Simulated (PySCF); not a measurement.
# RbCl (SMILES [Cl][Rb]) at wB97X-V/STO-3G

What is the vertical ionisation energy of RbCl at wB97X-V/STO-3G? Input form: a Python script.

The calculation is run with PySCF 2.14.0.

9 further runs of the same task are left out: 2 that didn't finish, 7 set aside as unsound or not needed.

## (1) The system as given

RbCl has 2 atoms, charge 0, and is taken as a singlet. As SMILES, `[Cl][Rb]`. The coordinates come from a PBE0-D4/def2-TZVP relaxation.

Bond lengths: Cl1–Rb2 2.844 Å.

## (2) The energy at wB97X-V/STO-3G

The input, input.py:

```python
from pyscf import gto, dft

mol = gto.M(
    atom='Cl 0.000000 0.000000 -0.064480; Rb -0.000000 -0.000000 2.779300',
    verbose=3,
    max_memory=1860,
    basis='sto-3g',
    charge=0,
)

mf = dft.RKS(mol, xc='wb97x-v')
mf.conv_tol = 1e-10
mf.grids.level = 5
mf.nlcgrids.level = 1
mf.kernel()
if not mf.converged:
    mf = mf.newton().run(mf.mo_coeff, mf.mo_occ)

energy = mf.e_tot
print('E = %.10f Eh' % energy)
```

Command:

```console
$ OMP_NUM_THREADS=1 python input.py
```

Standard output:

```text
converged SCF energy = -3364.1188432501
E = -3364.1188432501 Eh
```

Run time: 8.1 s. Hardware: 1 thread of Arm Neoverse V1, shared host; peak memory 0.22 GiB.

## (3) The doublet cation

The input, calc.py:

```python
from pyscf import gto, dft

system = gto.M(
    atom='Cl 0.000000 0.000000 -0.064480; Rb -0.000000 -0.000000 2.779300',
    verbose=3,
    charge=1,
    spin=1,
    max_memory=1860,
    basis='sto-3g',
)

calc0 = dft.UKS(system)
calc0.xc = 'wb97x-v'
calc0.nlcgrids.level = 1
calc0.conv_tol = 1e-10
calc0.grids.level = 5
calc0.kernel()
if not calc0.converged:
    calc0 = calc0.newton().run(calc0.mo_coeff, calc0.mo_occ)

e_tot = calc0.e_tot
print(f'total energy: {e_tot:.8f} hartree')
```

Command:

```console
$ OMP_NUM_THREADS=1 python calc.py
```

Standard output:

```text
WARN: HOMO -0.575345500961014 >= LUMO -0.57534550096101

converged SCF energy = -3363.91857132081  <S^2> = 0.75010794  2S+1 = 2.0001079
total energy: -3363.91857132 hartree
```

It took 8.4 s on 1 thread of Arm Neoverse V1, shared host; peak memory 0.22 GiB.

## (4) Results

Level: wB97X-V/STO-3G.

```
                                          quantity           value
                        singlet RbCl: total energy  -3364.11884 Eh
                       singlet RbCl: dipole moment         11.16 D
                         singlet RbCl: HOMO energy        -3.83 eV
                         singlet RbCl: LUMO energy         5.56 eV
                       singlet RbCl: HOMO–LUMO gap         9.39 eV
                      doublet cation: total energy  -3363.91857 Eh
doublet cation: HOMO energy (highest over α and β)       -15.57 eV
 doublet cation: LUMO energy (lowest over α and β)        -7.29 eV
                              doublet cation: ⟨S²⟩           0.750
vertical ionisation energy (to the doublet cation)        5.450 eV
```

What this shows: The vertical ionisation energy comes to 5.45 eV (126 kcal/mol). −ε(HOMO) before ionisation, 3.83 eV, is 1.62 eV below this ionisation energy. In a minimal basis such a difference can be off by several eV, whatever the method. Relativity is left out (singlet RbCl) although the molecule holds a heavy atom. Relativity is left out (doublet cation) although the molecule holds a heavy atom.
